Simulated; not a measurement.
# SnGeTe2: the cell at several levels of theory

How does the equilibrium cell of SnGeTe2, rhombohedral host depend on the functional? It is relaxed with PBE and r2SCAN. This is a trial cell built on a prototype, not taken from a measured structure, and it needn't be the compound's ground state.

Code: an electronic-structure code. PAW datasets, plane waves, zero pressure. No spin polarisation and no zero-point or thermal motion; the cell was built from a prototype and may be hypothetical.

### Step 1. The system as given

It is monoclinic, Pm (No. 6); a = 4.517 Å, b = 4.298 Å, c = 6.235 Å, β = 93.9° in the conventional setting, 30.18 Å³ an atom. Ge has 3 Te at 2.89 Å; Te has 2 Sn at 2.89 Å and 1 Ge at 2.89 Å; Sn has 3 Te at 2.89 Å; Te has 2 Ge at 2.89 Å and 1 Sn at 2.89 Å.

As a file:

Space group Pm (No. 6). a = 4.517 Å, b = 4.298 Å, c = 6.235 Å, α = 90.00°, β = 93.94°, γ = 90.00°
```tsv
atom	site	symmetry	x	y	z
Ge	1a	m	0.9844	0.0000	0.0078
Te	1a	m	0.0576	0.0000	0.4712
Sn	1b	m	0.4844	0.5000	0.5078
Te	1b	m	0.5576	0.5000	0.9712
```

### Step 2. Relaxing with PBE

The input, input.yaml:

```yaml
crystal:
  lattice:
    - [4.51684765, 0.0, 0.0]
    - [0.0, 4.29751963, 0.0]
    - [-0.42800596, 0.0, 6.2199195]
  atoms:
    - { symbol: Ge, position: [0.98444638, 0.0, 0.00777681] }
    - { symbol: Te, position: [0.05755362, 0.0, 0.47122319] }
    - { symbol: Sn, position: [0.48444638, 0.5, 0.50777681] }
    - { symbol: Te, position: [0.55755362, 0.5, 0.97122319] }
kpoints:
  mp_grid: { grid: [6, 6, 4] }
hamiltonian:
  xc: pbe
scf:
  occupations: { method: fermi_dirac, width: 0.02 }
relax:
  f_tol: 0.005
  cell: {}
```

On the command line:

```
dft run input.yaml --threads 4 --pin off --max-ram 6451MiB --backend cpu --events-out ev --progress --plain --runs-dir out
```

Output:

```text
Warning: RAYON_NUM_THREADS=4 ignored (pool sized by the plan → 4); use --threads N
Engine: dft, aarch64-unknown-linux-gnu
Pseudopotentials: kind: paw
Pseudopotential: Ge, paw, valence charge 14, recommended cutoff 420 eV (normal), Ge.paw
Pseudopotential: Te, paw, valence charge 16, recommended cutoff 420 eV (normal), Te.paw
Pseudopotential: Sn, paw, valence charge 14, recommended cutoff 420 eV (normal), Sn.paw
Functional definition: PBE
  parameter kappa = 0.804
  parameter beta = 0.06672455060314922
  exchange = pbe_x(kappa = kappa, mu = beta*pi^2/3)
  correlation = pbe_c(beta = beta)
Crystal: 4 atoms, lattice volume = 120.736 Å³
Basis set: ecut = 420 eV, 2371 PW (Γ), exchange–correlation on 64×60×90 points (8 copies of the dense FFT grid, shifted against one another)
Bands: 36, of which v1, the nominal top of the filled ones, is band 30 counted from 1 (29 counted from 0)
Symmetry: 2 space group operations
Space group: Pm (ITA 6), of the structure as read, at distance tolerance 4.9e-5 Å
k-points: 56 of 144 (time reversal used)
Non-local potential: Ge, projectors of the file, l = 0: 2, l = 1: 2, l = 2: 3, l = 3: 1
Non-local potential: Te, projectors of the file, l = 0: 2, l = 1: 2, l = 2: 2, l = 3: 2
Non-local potential: Sn, projectors of the file, l = 0: 2, l = 1: 2, l = 2: 2, l = 3: 2
PAW form: soft (Blöchl's): semilocal exchange-correlation on the pseudo side does not see the compensation charge
PAW one-centre angular grid: Ge, 590 points (default); XC on 64 Gauss nodes
PAW one-centre angular grid: Te, 590 points (default); XC on 64 Gauss nodes
PAW one-centre angular grid: Sn, 590 points (default); XC on 64 Gauss nodes
Initial density: superposition of atomic densities (neutral atoms: chi_scale 0, normalization atom), corrected by the library's trained network
Initial wavefunctions: pseudopotential atomic-orbital guess
Functional: x = pbe(κ = 0.804, μ = 0.2195149727645171), c = pbe(β = 0.06672455060314922)
SCF iter   1: F=—  HF=-24279.670172 eV  |F-HF|=—  |Δ(HF+E_count)|=         —  Δρ=1.68e-3  dr2=8.74e-3  ethr=1.77e-3  ⟨swp⟩=8.1  Hψ=8894  notcnv=0
preconditioner: auto → Resta (q_TF=auto, 2.428 Å⁻¹)  ε∞=4.5  [insulator: Δε(μ)=0.058 eV  Ē_g=8.130 eV  σ=0.020 eV  W_gap=0.62  n_scr=30 (ndim 8)  ℏωp=15.1 eV  f_vac=0.010  D(μ)=0.22/eV (n_scr^D=0)  ε∞_Penn≈4.5]
SCF iter   2: F=—  HF=-24279.666529 eV  |F-HF|=—  |Δ(HF+E_count)|=   3.64e-3  Δρ=8.75e-4  dr2=1.93e-3  ethr=1.46e-5  ⟨swp⟩=2.2  Hψ=3568  notcnv=0  defer=82
SCF iter   3: F=—  HF=-24279.666278 eV  |F-HF|=—  |Δ(HF+E_count)|=   2.51e-4  Δρ=2.70e-4  dr2=1.25e-4  ethr=3.22e-6  ⟨swp⟩=2.0  Hψ=3009  notcnv=0  defer=82
SCF iter   4: F=—  HF=-24279.666257 eV  |F-HF|=—  |Δ(HF+E_count)|=   2.16e-5  Δρ=1.11e-4  dr2=1.89e-5  ethr=2.08e-7  ⟨swp⟩=2.0  Hψ=2844  notcnv=0  defer=82
SCF iter   5: F=—  HF=-24279.666238 eV  |F-HF|=—  |Δ(HF+E_count)|=   1.90e-5  Δρ=2.73e-5  dr2=1.15e-6  ethr=3.14e-8  ⟨swp⟩=2.0  Hψ=2974  notcnv=0  defer=82
SCF iter   6: F=—  HF=-24279.666238 eV  |F-HF|=—  |Δ(HF+E_count)|=   3.10e-7  Δρ=1.40e-5  dr2=2.09e-7  ethr=1.91e-9  ⟨swp⟩=2.0  Hψ=3053  notcnv=0  defer=82
SCF iter   7: F=-24279.666238 eV  HF=-24279.666238 eV  |F-HF|=2.15e-8  |Δ(HF+E_count)|=   6.45e-8  Δρ=5.18e-6  dr2=3.32e-8  ethr=1.67e-10  ⟨swp⟩=5.0  Hψ=7061  notcnv=0
SCF 1 converged in 7 iterations: F = -24279.666238 eV  dr2 = 3.32e-8
relax step   1: F+E_penalty+E_count = -24279.66623788 eV  Δ(F+E_penalty+E_count) = +0.000e0 eV  max|allowed force component| = 7.741e-1 eV/Å  Δτ_max = 0.0000 Å  P = +2.321 GPa  Ω = 120.736 Å³  (7 SCF iters, dr2 threshold 1.00e-7 eV, accepted)
Crystal: 4 atoms, lattice volume = 128.165 Å³
Basis set: ecut = 420 eV, 2511 PW (Γ), exchange–correlation on 64×60×90 points (8 copies of the dense FFT grid, shifted against one another)
Initial density: handed on by an earlier stage of this run
Initial wavefunctions: those handed on with the density
iter 1 solved again at ethr=1.17e-4 eV; its pass at ethr=3.10e-3 eV (dr2=7.01e-2 eV) is discarded
SCF iter   1: F=—  HF=-24279.781376 eV  |F-HF|=—  |Δ(HF+E_count)|=         —  Δρ=5.95e-3  dr2=6.96e-2  ethr=1.17e-4  ⟨swp⟩=2.0  Hψ=11131  notcnv=0
preconditioner: auto → Resta (q_TF=auto, 2.404 Å⁻¹)  ε∞=4.5  [insulator: Δε(μ)=0.262 eV  Ē_g=7.845 eV  σ=0.020 eV  W_gap=1.00  n_scr=30 (ndim 8)  ℏωp=14.7 eV  f_vac=0.025  D(μ)=0.00/eV (n_scr^D=0)  ε∞_Penn≈4.5]
SCF iter   2: F=—  HF=-24279.770044 eV  |F-HF|=—  |Δ(HF+E_count)|=   1.13e-2  Δρ=3.32e-3  dr2=1.90e-2  ethr=1.16e-4  ⟨swp⟩=2.5  Hψ=2519  notcnv=0
SCF iter   3: F=—  HF=-24279.767720 eV  |F-HF|=—  |Δ(HF+E_count)|=   2.32e-3  Δρ=5.51e-4  dr2=4.38e-4  ethr=3.16e-5  ⟨swp⟩=3.0  Hψ=3037  notcnv=0
SCF iter   4: F=—  HF=-24279.767834 eV  |F-HF|=—  |Δ(HF+E_count)|=   1.14e-4  Δρ=1.80e-4  dr2=6.24e-5  ethr=7.30e-7  ⟨swp⟩=2.0  Hψ=3210  notcnv=0
SCF iter   5: F=—  HF=-24279.767840 eV  |F-HF|=—  |Δ(HF+E_count)|=   5.92e-6  Δρ=7.51e-5  dr2=6.97e-6  ethr=1.04e-7  ⟨swp⟩=2.0  Hψ=3121  notcnv=0
SCF iter   6: F=—  HF=-24279.767838 eV  |F-HF|=—  |Δ(HF+E_count)|=   2.12e-6  Δρ=2.95e-5  dr2=1.28e-6  ethr=1.16e-8  ⟨swp⟩=2.0  Hψ=3115  notcnv=0
SCF iter   7: F=-24279.767840 eV  HF=-24279.767840 eV  |F-HF|=1.42e-7  |Δ(HF+E_count)|=   1.98e-6  Δρ=8.24e-6  dr2=1.21e-7  ethr=6.67e-10  ⟨swp⟩=5.1  Hψ=7130  notcnv=0
SCF 2 converged in 7 iterations: F = -24279.767840 eV  dr2 = 1.21e-7
relax step   2: F+E_penalty+E_count = -24279.76783974 eV  Δ(F+E_penalty+E_count) = -1.016e-1 eV  max|allowed force component| = 2.737e-1 eV/Å  Δτ_max = 0.1581 Å  P = -0.937 GPa  Ω = 128.165 Å³  energy of the carried Pulay correction = -1.238e-3 eV  (7 SCF iters, dr2 threshold 4.00e-7 eV, accepted)
Crystal: 4 atoms, lattice volume = 126.686 Å³
Basis set: ecut = 420 eV, 2503 PW (Γ), exchange–correlation on 64×60×90 points (8 copies of the dense FFT grid, shifted against one another)
iter 1 solved again at ethr=6.73e-6 eV; its pass at ethr=3.10e-3 eV (dr2=4.04e-3 eV) is discarded
SCF iter   1: F=—  HF=-24279.798472 eV  |F-HF|=—  |Δ(HF+E_count)|=         —  Δρ=1.74e-3  dr2=4.13e-3  ethr=6.73e-6  ⟨swp⟩=2.1  Hψ=11256  notcnv=0
preconditioner: auto → Resta (q_TF=auto, 2.409 Å⁻¹)  ε∞=4.5  [insulator: Δε(μ)=0.145 eV  Ē_g=7.889 eV  σ=0.020 eV  W_gap=0.95  n_scr=30 (ndim 8)  ℏωp=14.8 eV  f_vac=0.016  D(μ)=0.04/eV (n_scr^D=0)  ε∞_Penn≈4.5]
SCF iter   2: F=—  HF=-24279.797908 eV  |F-HF|=—  |Δ(HF+E_count)|=   5.64e-4  Δρ=9.74e-4  dr2=1.06e-3  ethr=6.73e-6  ⟨swp⟩=2.0  Hψ=2319  notcnv=0
SCF iter   3: F=—  HF=-24279.797867 eV  |F-HF|=—  |Δ(HF+E_count)|=   4.14e-5  Δρ=2.43e-4  dr2=7.92e-5  ethr=1.76e-6  ⟨swp⟩=2.0  Hψ=3071  notcnv=0
SCF iter   4: F=—  HF=-24279.797837 eV  |F-HF|=—  |Δ(HF+E_count)|=   3.00e-5  Δρ=7.56e-5  dr2=7.87e-6  ethr=1.32e-7  ⟨swp⟩=2.0  Hψ=3136  notcnv=0
SCF iter   5: F=—  HF=-24279.797836 eV  |F-HF|=—  |Δ(HF+E_count)|=   4.38e-7  Δρ=2.84e-5  dr2=1.06e-6  ethr=1.31e-8  ⟨swp⟩=2.0  Hψ=3123  notcnv=0
SCF iter   6: F=-24279.797837 eV  HF=-24279.797837 eV  |F-HF|=1.15e-7  |Δ(HF+E_count)|=   7.14e-7  Δρ=9.19e-6  dr2=1.34e-7  ethr=6.67e-10  ⟨swp⟩=5.0  Hψ=7116  notcnv=0
SCF 3 converged in 6 iterations: F = -24279.797837 eV  dr2 = 1.34e-7
relax step   3: F+E_penalty+E_count = -24279.79783689 eV  Δ(F+E_penalty+E_count) = -3.000e-2 eV  max|allowed force component| = 4.784e-2 eV/Å  Δτ_max = 0.0628 Å  P = -0.435 GPa  Ω = 126.686 Å³  energy of the carried Pulay correction = -9.972e-4 eV  (6 SCF iters, dr2 threshold 4.00e-7 eV, accepted)
Crystal: 4 atoms, lattice volume = 125.458 Å³
Basis set: ecut = 420 eV, 2479 PW (Γ), exchange–correlation on 64×60×90 points (8 copies of the dense FFT grid, shifted against one another)
iter 1 solved again at ethr=9.54e-7 eV; its pass at ethr=3.10e-3 eV (dr2=5.72e-4 eV) is discarded
SCF iter   1: F=—  HF=-24279.800433 eV  |F-HF|=—  |Δ(HF+E_count)|=         —  Δρ=4.13e-4  dr2=4.33e-4  ethr=9.54e-7  ⟨swp⟩=2.6  Hψ=10226  notcnv=0
preconditioner: auto → Resta (q_TF=auto, 2.413 Å⁻¹)  ε∞=4.5  [insulator: Δε(μ)=0.138 eV  Ē_g=7.937 eV  σ=0.020 eV  W_gap=0.94  n_scr=30 (ndim 8)  ℏωp=14.8 eV  f_vac=0.015  D(μ)=0.04/eV (n_scr^D=0)  ε∞_Penn≈4.5]
SCF iter   2: F=—  HF=-24279.800348 eV  |F-HF|=—  |Δ(HF+E_count)|=   8.49e-5  Δρ=2.02e-4  dr2=8.42e-5  ethr=7.21e-7  ⟨swp⟩=2.0  Hψ=2264  notcnv=0
SCF iter   3: F=—  HF=-24279.800313 eV  |F-HF|=—  |Δ(HF+E_count)|=   3.51e-5  Δρ=6.66e-5  dr2=8.08e-6  ethr=1.40e-7  ⟨swp⟩=2.6  Hψ=2842  notcnv=0
SCF iter   4: F=—  HF=-24279.800314 eV  |F-HF|=—  |Δ(HF+E_count)|=   7.03e-7  Δρ=2.64e-5  dr2=1.20e-6  ethr=1.35e-8  ⟨swp⟩=2.0  Hψ=3129  notcnv=0
SCF iter   5: F=-24279.800314 eV  HF=-24279.800314 eV  |F-HF|=9.64e-8  |Δ(HF+E_count)|=   9.98e-8  Δρ=8.57e-6  dr2=1.36e-7  ethr=6.67e-10  ⟨swp⟩=5.0  Hψ=7135  notcnv=0
SCF 4 converged in 5 iterations: F = -24279.800314 eV  dr2 = 1.36e-7
relax step   4: F+E_penalty+E_count = -24279.80031419 eV  Δ(F+E_penalty+E_count) = -2.477e-3 eV  max|allowed force component| = 1.566e-2 eV/Å  Δτ_max = 0.0073 Å  P = -0.033 GPa  Ω = 125.458 Å³  energy of the carried Pulay correction = -7.953e-4 eV  (5 SCF iters, dr2 threshold 4.00e-7 eV, accepted)
Crystal: 4 atoms, lattice volume = 125.305 Å³
Basis set: ecut = 420 eV, 2475 PW (Γ), exchange–correlation on 64×60×90 points (8 copies of the dense FFT grid, shifted against one another)
iter 1 solved again at ethr=2.31e-8 eV; its pass at ethr=3.10e-3 eV (dr2=1.38e-5 eV) is discarded
SCF iter   1: F=—  HF=-24279.800454 eV  |F-HF|=—  |Δ(HF+E_count)|=         —  Δρ=9.82e-5  dr2=1.15e-5  ethr=2.31e-8  ⟨swp⟩=3.0  Hψ=10290  notcnv=0
preconditioner: auto → Resta (q_TF=auto, 2.413 Å⁻¹)  ε∞=4.5  [insulator: Δε(μ)=0.148 eV  Ē_g=7.944 eV  σ=0.020 eV  W_gap=0.95  n_scr=30 (ndim 8)  ℏωp=14.8 eV  f_vac=0.016  D(μ)=0.03/eV (n_scr^D=0)  ε∞_Penn≈4.5]
SCF iter   2: F=—  HF=-24279.800430 eV  |F-HF|=—  |Δ(HF+E_count)|=   2.49e-5  Δρ=5.61e-5  dr2=3.46e-6  ethr=1.91e-8  ⟨swp⟩=1.1  Hψ=2021  notcnv=0
SCF iter   3: F=—  HF=-24279.800430 eV  |F-HF|=—  |Δ(HF+E_count)|=   2.36e-7  Δρ=1.05e-5  dr2=1.69e-7  ethr=5.77e-9  ⟨swp⟩=2.0  Hψ=2397  notcnv=0
SCF iter   4: F=—  HF=-24279.800430 eV  |F-HF|=—  |Δ(HF+E_count)|=   5.39e-8  Δρ=3.71e-6  dr2=2.53e-8  ethr=2.82e-10  ⟨swp⟩=2.0  Hψ=3520  notcnv=0
SCF iter   5: F=-24279.800430 eV  HF=-24279.800430 eV  |F-HF|=1.02e-9  |Δ(HF+E_count)|=   6.75e-9  Δρ=1.64e-6  dr2=3.97e-9  ethr=2.55e-11  ⟨swp⟩=5.0  Hψ=7125  notcnv=0
SCF 5 converged in 5 iterations: F = -24279.800430 eV  dr2 = 3.97e-9
relax step   5: F+E_penalty+E_count = -24279.80042986 eV  Δ(F+E_penalty+E_count) = -1.157e-4 eV  max|allowed force component| = 8.293e-3 eV/Å  Δτ_max = 0.0038 Å  P = +0.006 GPa  Ω = 125.305 Å³  energy of the carried Pulay correction = -7.700e-4 eV  (5 SCF iters, dr2 threshold 1.53e-8 eV, accepted)
Crystal: 4 atoms, lattice volume = 125.281 Å³
iter 1 solved again at ethr=9.80e-9 eV; its pass at ethr=3.10e-3 eV (dr2=5.88e-6 eV) is discarded
SCF iter   1: F=—  HF=-24279.800482 eV  |F-HF|=—  |Δ(HF+E_count)|=         —  Δρ=5.97e-5  dr2=5.46e-6  ethr=9.80e-9  ⟨swp⟩=3.0  Hψ=9952  notcnv=0
preconditioner: auto → Resta (q_TF=auto, 2.413 Å⁻¹)  ε∞=4.5  [insulator: Δε(μ)=0.154 eV  Ē_g=7.944 eV  σ=0.020 eV  W_gap=0.96  n_scr=30 (ndim 8)  ℏωp=14.8 eV  f_vac=0.016  D(μ)=0.03/eV (n_scr^D=0)  ε∞_Penn≈4.5]
SCF iter   2: F=—  HF=-24279.800456 eV  |F-HF|=—  |Δ(HF+E_count)|=   2.60e-5  Δρ=3.30e-5  dr2=1.34e-6  ethr=9.10e-9  ⟨swp⟩=2.0  Hψ=2257  notcnv=0
SCF iter   3: F=—  HF=-24279.800455 eV  |F-HF|=—  |Δ(HF+E_count)|=   7.13e-8  Δρ=9.14e-6  dr2=1.19e-7  ethr=2.24e-9  ⟨swp⟩=2.0  Hψ=3105  notcnv=0
SCF iter   4: F=—  HF=-24279.800455 eV  |F-HF|=—  |Δ(HF+E_count)|=   2.50e-8  Δρ=2.99e-6  dr2=1.77e-8  ethr=1.98e-10  ⟨swp⟩=2.0  Hψ=3131  notcnv=0
SCF iter   5: F=-24279.800455 eV  HF=-24279.800455 eV  |F-HF|=7.49e-10  |Δ(HF+E_count)|=   2.39e-9  Δρ=1.03e-6  dr2=1.81e-9  ethr=7.16e-12  ⟨swp⟩=5.0  Hψ=7164  notcnv=0
SCF 6 converged in 5 iterations: F = -24279.800455 eV  dr2 = 1.81e-9
relax step   6: F+E_penalty+E_count = -24279.80045545 eV  Δ(F+E_penalty+E_count) = -2.559e-5 eV  max|allowed force component| = 2.744e-3 eV/Å  Δτ_max = 0.0023 Å  P = +0.004 GPa  Ω = 125.281 Å³  energy of the carried Pulay correction = -7.661e-4 eV  (5 SCF iters, dr2 threshold 4.30e-9 eV, accepted)
Initial wavefunctions: pseudopotential atomic-orbital guess (no wavefunctions were taken with the density)
iter 1 solved again at ethr=2.01e-7 eV; its pass at ethr=3.10e-3 eV (dr2=1.20e-4 eV) is discarded
SCF iter   1: F=—  HF=-24279.793491 eV  |F-HF|=—  |Δ(HF+E_count)|=         —  Δρ=5.83e-4  dr2=1.09e-5  ethr=2.01e-7  ⟨swp⟩=3.5  Hψ=14076  notcnv=0
preconditioner: auto → Resta (q_TF=auto, 2.413 Å⁻¹)  ε∞=4.5  [insulator: Δε(μ)=0.154 eV  Ē_g=7.945 eV  σ=0.020 eV  W_gap=0.96  n_scr=30 (ndim 8)  ℏωp=14.8 eV  f_vac=0.016  D(μ)=0.03/eV (n_scr^D=0)  ε∞_Penn≈4.5]
SCF iter   2: F=—  HF=-24279.799245 eV  |F-HF|=—  |Δ(HF+E_count)|=   5.75e-3  Δρ=2.94e-4  dr2=2.36e-6  ethr=1.82e-8  ⟨swp⟩=2.0  Hψ=2573  notcnv=0
SCF iter   3: F=—  HF=-24279.801169 eV  |F-HF|=—  |Δ(HF+E_count)|=   1.92e-3  Δρ=3.31e-5  dr2=8.17e-8  ethr=3.94e-9  ⟨swp⟩=2.0  Hψ=2569  notcnv=0
SCF iter   4: F=—  HF=-24279.801193 eV  |F-HF|=—  |Δ(HF+E_count)|=   2.38e-5  Δρ=3.77e-6  dr2=1.41e-8  ethr=1.36e-10  ⟨swp⟩=2.0  Hψ=3133  notcnv=0
SCF iter   5: F=—  HF=-24279.801193 eV  |F-HF|=—  |Δ(HF+E_count)|=   1.85e-7  Δρ=1.25e-6  dr2=3.62e-9  ethr=2.35e-11  ⟨swp⟩=2.0  Hψ=3113  notcnv=0
SCF iter   6: F=—  HF=-24279.801193 eV  |F-HF|=—  |Δ(HF+E_count)|=   1.27e-9  Δρ=6.52e-7  dr2=1.01e-9  ethr=6.04e-12  ⟨swp⟩=2.0  Hψ=3123  notcnv=0
SCF iter   7: F=-24279.801193 eV  HF=-24279.801193 eV  |F-HF|=3.27e-11  |Δ(HF+E_count)|=   1.51e-9  Δρ=1.02e-7  dr2=1.94e-11  ethr=1.00e-12  ⟨swp⟩=4.0  Hψ=7806  notcnv=0
SCF 7 converged in 7 iterations: F = -24279.801193 eV  dr2 = 1.94e-11
relax step   7: F+E_penalty+E_count = -24279.80119305 eV  Δ(F+E_penalty+E_count) = -7.376e-4 eV  max|allowed force component| = 2.698e-3 eV/Å  Δτ_max = 0.0000 Å  P = +0.002 GPa  Ω = 125.281 Å³  stress off target by 7.81e-3 GPa  SCF on the basis re-selected at this cell (its energy is not comparable with the rows above)  (7 SCF iters)
basis re-selected at this cell: Δ(F+E_penalty+E_count) = -7.376e-4 eV, ΔP = -0.002 GPa vs the last step (what re-selecting the basis moved, of the pressure what is left beyond the Pulay correction that the steps carried, after the strain that the cell walked since its last selection, with what the two solves' SCF thresholds leave and, on support functions, any second-order correction that the steps lacked; it is no measure of the basis error at this ecutwfc). This SCF's stress stands 7.81e-3 GPa from its target on what of the cell is left free (relax.cell.stress_tol is 5.00e-2 GPa) and its largest allowed force component is 2.70e-3 eV/Å (relax.f_tol is 5.00e-3 eV/Å): within both
SCF converged after 7 iterations
Free energy (F): -24279.801193 eV
Harris-Foulkes:  -24279.801193 eV  (|F-HF|=3.27e-11)
Internal energy: -24279.801136 eV  (E = F + TS)
E sigma→0 (E₀):  -24279.801165 eV
Entropy (-TS):   -0.000057 eV (-0.014 meV/atom)
Fermi energy:    8.560053 eV
--- Per-component energies (eV) ---
  E_band       = -801.062023
  E_kinetic    = 653.876377
  E_local      = -5980.243048  (includes V_loc(G=0)·N_el)
  E_nonlocal   = -239.716632
  E_hartree    = 3273.104289
  E_xc         = -706.116524
  E_vxc        = -367.469299  (∫ρ·V_xc dr)
  E_paw        = -15472.667914  (= ΣΔE_a)
  E_vpaw       = -1413.718174  (= ΣTr[D̂ρ^β])
  E_aug_tail   = -0.000024  (compensation charges beyond the density's cutoff)
  E_ewald      = -5808.037659
  E_smearing   = -0.000057  (= −TS)
  E_closure    = 0.000000  (closes the sum)
  Σ components = -24279.801193   (vs F -24279.801193, Δ=0.00e0)
--- Forces (eV/Å), atoms counted from 1 ---
  atom   1  Ge     0.00127816     0.00000000     0.00145875
  atom   2  Te    -0.00269804    -0.00000000    -0.00080431
  atom   3  Sn     0.00256860     0.00000000     0.00089233
  atom   4  Te    -0.00114858     0.00000000    -0.00154681
  max |Σ_I F_I| component: 1.29e-7 eV/Å
--- Stress (GPa, compression-positive) ---
       -0.006760      -0.000000       0.001218
       -0.000000       0.007811       0.000000
        0.001218       0.000000       0.004991
  P = ⅓ Tr σ = 0.0020 GPa (0.020 kbar)
--- Relaxed structure (6 steps of the walk, 6 accepted, 1 SCFs on fresh bases) ---
  F+E_penalty+E_count = -24279.80119305 eV   max|allowed force component| = 2.698e-3 eV/Å   (the final SCF, on the basis selected at the relaxed cell)
  cell:  # Å, volume = 125.2813 Å³
    - [4.544289526774964, 1.6896670533601335e-32, 0.06782919900934668]
    - [1.6076206001722088e-32, 4.363253566901738, 1.473652216824525e-32]
    - [-0.3372021732540942, 1.972748862429887e-32, 6.313408054298441]
  atoms:
    - { symbol: Ge, position: [0.9741645872156257, 6.4146353042212696e-49, 0.013931176753253522] }
    - { symbol: Te, position: [0.03730530748766283, -3.4211388289180104e-49, 0.4663317329270398] }
    - { symbol: Sn, position: [0.509603709246679, 0.5000000000000001, 0.4957687112008226] }
    - { symbol: Te, position: [0.5629263960500321, 0.5000000000000001, 0.9819683791188846] }
```

Run time: 35 s. Hardware: 4 threads of Arm Neoverse V1, shared host; peak memory 0.55 GiB.

The steps:

```
step  energy change (meV/atom)  largest force (eV/Å)  pressure (GPa)  volume (Å³/atom)
   1                       0.0                0.7741            2.32            30.184
   2                     -25.4                0.2737           -0.94            32.041
   3                     -32.9                0.0478           -0.43            31.672
   4                     -33.5                0.0157           -0.03            31.365
   5                     -33.5                0.0083            0.01            31.326
   6                     -33.6                0.0027            0.00            31.320
   7                     -33.7                0.0027            0.00            31.320
```

Step 7 solves the same cell on a plane-wave basis chosen anew, so the energy can jump there without a move.

The table lists every geometry solved, with passes on a fresh basis, whose energies don't compare exactly with the rows above.

|  | before | after | change |
| --- | --- | --- | --- |
| a (Å) | 4.517 | 4.545 | +0.62 % |
| b (Å) | 4.298 | 4.363 | +1.53 % |
| c (Å) | 6.235 | 6.322 | +1.41 % |
| β (°) | 93.936 | 92.202 | -1.85 % |
| volume (Å³/atom) | 30.184 | 31.320 | +3.76 % |
| shortest distance (Å) | 2.886 | 2.864 | -0.76 % |
| space group | Pm | Pm | same |

(Continued in part 2 of 2.)
